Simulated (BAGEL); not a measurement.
# HF/3-21G (density fitting with qzvpp-jkfit) run of Si4 (silicon tetramer)

Aim: the vertical singlet–triplet gap of Si4 (silicon tetramer) at HF/3-21G (density fitting with qzvpp-jkfit), from 2 runs. 

The calculation is run with BAGEL 1.2.2.

9 further runs of the same task are left out: 8 that didn't finish, 1 set aside as unsound or not needed.

## 1. The structure to begin with

The species is Si4 (4 atoms), meant as a singlet with charge 0. SMILES: `[Si]1[Si][Si][Si]1`. Geometry: relaxed at GFN2-xTB.

Bond lengths: Si1–Si2 2.291 Å, Si2–Si3 2.291 Å, Si1–Si4 2.292 Å, Si3–Si4 2.291 Å. Angles: Si1–Si2–Si3 112.3°, Si2–Si1–Si4 67.7°, Si2–Si3–Si4 67.7°, Si1–Si4–Si3 112.3°. A long bond or contact: Si2–Si4 2.552 Å.

## 2. A single-point energy at HF/3-21G (density fitting with qzvpp-jkfit)

hf.json reads:

```json
{ "bagel" : [

{
  "title" : "molecule",
  "basis" : "3-21g",
  "df_basis" : "qzvpp-jkfit",
  "angstrom" : true,
  "geometry" : [
    { "atom" : "Si", "xyz" : [       1.034120,      -0.476140,       1.525080 ] },
    { "atom" : "Si", "xyz" : [      -0.921360,       0.442170,       0.763360 ] },
    { "atom" : "Si", "xyz" : [      -1.025220,       0.495440,      -1.524760 ] },
    { "atom" : "Si", "xyz" : [       0.912460,      -0.461460,      -0.763680 ] }
  ]
},

{
  "title" : "hf"
},

{
  "title" : "print",
  "file" : "orbitals.molden",
  "orbitals" : true
}

]}
```

The run is started by

```bash
$ BAGEL_NUM_THREADS=1 BAGEL hf.json > hf.out
```

Log:

```text
* using 1 threads per process

  ===============================================================
  ===============================================================

  *** Geometry ***

  { "atom" : "Si", "xyz" : [      1.954204,     -0.899774,      2.881984 ] },
  { "atom" : "Si", "xyz" : [     -1.741118,      0.835580,      1.442541 ] },
  { "atom" : "Si", "xyz" : [     -1.937385,      0.936246,     -2.881379 ] },
  { "atom" : "Si", "xyz" : [      1.724300,     -0.872033,     -1.443146 ] },

  Number of auxiliary basis functions:      512

  Since a DF basis is specified, we compute 2- and 3-index integrals:
    o Being stored without compression. Storage requirement is 0.011 GB

  Number of basis functions:       52
  Number of electrons      :       56

    * METHOD: MOLECULE                             0.16

  *** RHF ***

  === Nuclear Repulsion ===
   248.9657654867

      * DIIS with orbital gradients will be used.

  === RHF iteration (3-21g) ===
      0      -1149.47831667          0.00408450           0.04
      1      -1149.49601557          0.00130156           0.04
      2      -1149.49767583          0.00046302           0.04
      3      -1149.49791252          0.00007770           0.04
      4      -1149.49791870          0.00002709           0.04
      5      -1149.49791972          0.00001318           0.04
      6      -1149.49792007          0.00000921           0.04
      7      -1149.49792020          0.00000664           0.04
      8      -1149.49792032          0.00000208           0.04
      9      -1149.49792033          0.00000104           0.04
     10      -1149.49792033          0.00000034           0.04
     11      -1149.49792033          0.00000008           0.04
     12      -1149.49792033          0.00000003           0.04
     13      -1149.49792033          0.00000001           0.04
     14      -1149.49792033          0.00000001           0.04
    * SCF iteration converged.

    * Permanent dipole moment:
           (    0.004845,     0.010671,    -0.000560) a.u.

    * METHOD: HF                                   0.66

    * METHOD: PRINT                                0.00

  ===============================================================
```

It took 0.99 s on 1 thread of Arm Neoverse V2, shared host; peak memory 0.091 GiB.

## 3. The triplet

input.json reads:

```json
{ "bagel": [

{
  "title": "molecule",
  "basis": "3-21g",
  "df_basis": "qzvpp-jkfit",
  "angstrom": "true",
  "geometry": [
    { "atom": "Si", "xyz": [       1.034120,      -0.476140,       1.525080 ] },
    { "atom": "Si", "xyz": [      -0.921360,       0.442170,       0.763360 ] },
    { "atom": "Si", "xyz": [      -1.025220,       0.495440,      -1.524760 ] },
    { "atom": "Si", "xyz": [       0.912460,      -0.461460,      -0.763680 ] }
  ]
},

{
  "title": "uhf",
  "nopen": 2
},

{
  "title": "print",
  "file": "orbitals.molden",
  "orbitals": "true"
}

]}
```

The run is started by

```bash
$ BAGEL_NUM_THREADS=1 BAGEL input.json > input.out
```

Log:

```text
* using 1 threads per process

  ===============================================================
  ===============================================================

  *** Geometry ***

  { "atom" : "Si", "xyz" : [      1.954204,     -0.899774,      2.881984 ] },
  { "atom" : "Si", "xyz" : [     -1.741118,      0.835580,      1.442541 ] },
  { "atom" : "Si", "xyz" : [     -1.937385,      0.936246,     -2.881379 ] },
  { "atom" : "Si", "xyz" : [      1.724300,     -0.872033,     -1.443146 ] },

  Number of auxiliary basis functions:      512

  Since a DF basis is specified, we compute 2- and 3-index integrals:
    o Being stored without compression. Storage requirement is 0.011 GB

  Number of basis functions:       52
  Number of electrons      :       56

    * METHOD: MOLECULE                             0.16

  *** Open-shell HF ***

  === Nuclear Repulsion ===
   248.9657654867

      * DIIS with orbital gradients will be used.

  === UHF iteration (3-21g) ===
      0      -1149.44608073          0.00873868           0.08
      1      -1149.47706859          0.00288481           0.08
      2      -1149.48348187          0.00138431           0.08
      3      -1149.48539930          0.00070133           0.08
      4      -1149.48648307          0.00018879           0.08
      5      -1149.48657253          0.00004954           0.08
      6      -1149.48658265          0.00001667           0.08
      7      -1149.48658346          0.00000790           0.08
      8      -1149.48658380          0.00000306           0.08
      9      -1149.48658396          0.00000136           0.08
     10      -1149.48658397          0.00000090           0.08
     11      -1149.48658397          0.00000050           0.08
     12      -1149.48658397          0.00000047           0.08
     13      -1149.48658398          0.00000044           0.08
     14      -1149.48658399          0.00000042           0.08
     15      -1149.48658400          0.00000035           0.08
     16      -1149.48658403          0.00000034           0.08
     17      -1149.48658404          0.00000035           0.08
     18      -1149.48658403          0.00000033           0.08
     19      -1149.48658400          0.00000026           0.08
     20      -1149.48658399          0.00000020           0.08
     21      -1149.48658397          0.00000013           0.08
     22      -1149.48658397          0.00000013           0.08
     23      -1149.48658396          0.00000010           0.08
     24      -1149.48658396          0.00000009           0.08
     25      -1149.48658396          0.00000009           0.08
     26      -1149.48658395          0.00000009           0.08
     27      -1149.48658395          0.00000008           0.08
     28      -1149.48658395          0.00000008           0.08
     29      -1149.48658395          0.00000008           0.08
     30      -1149.48658395          0.00000009           0.08
     31      -1149.48658395          0.00000008           0.08
     32      -1149.48658394          0.00000007           0.08
     33      -1149.48658394          0.00000005           0.08
     34      -1149.48658394          0.00000003           0.08
     35      -1149.48658394          0.00000002           0.08
     36      -1149.48658394          0.00000002           0.08
     37      -1149.48658394          0.00000001           0.08
     38      -1149.48658394          0.00000001           0.08
    * SCF iteration converged.

    * S^2 (UHF) is 2.1829

    * Permanent dipole moment:
           (   -0.002843,    -0.007221,     0.000500) a.u.

    * METHOD: UHF                                  3.14

    * METHOD: PRINT                                0.00

  ===============================================================
```

It took 3.6 s on 1 thread of Arm Neoverse V2, shared host; peak memory 0.091 GiB.

## 4. Summary of results

Level: HF/3-21G (density fitting with qzvpp-jkfit).

| quantity | value |
| --- | --- |
| singlet: total energy | -1149.49792 Eh |
| singlet: dipole moment | 0.03 D |
| singlet: HOMO energy | -8.17 eV |
| singlet: LUMO energy | -1.16 eV |
| singlet: HOMO–LUMO gap | 7.02 eV |
| triplet: total energy | -1149.48658 Eh |
| triplet: dipole moment | 0.02 D |
| triplet: ⟨S²⟩ | 2.183 |
| vertical energy of the triplet above the singlet | 0.308 eV |

At this shape the triplet lies 0.31 eV (7.1 kcal/mol) above the singlet. ⟨S²⟩ (triplet) is 2.18 where a pure triplet has 2.00: the reference is spin-contaminated.
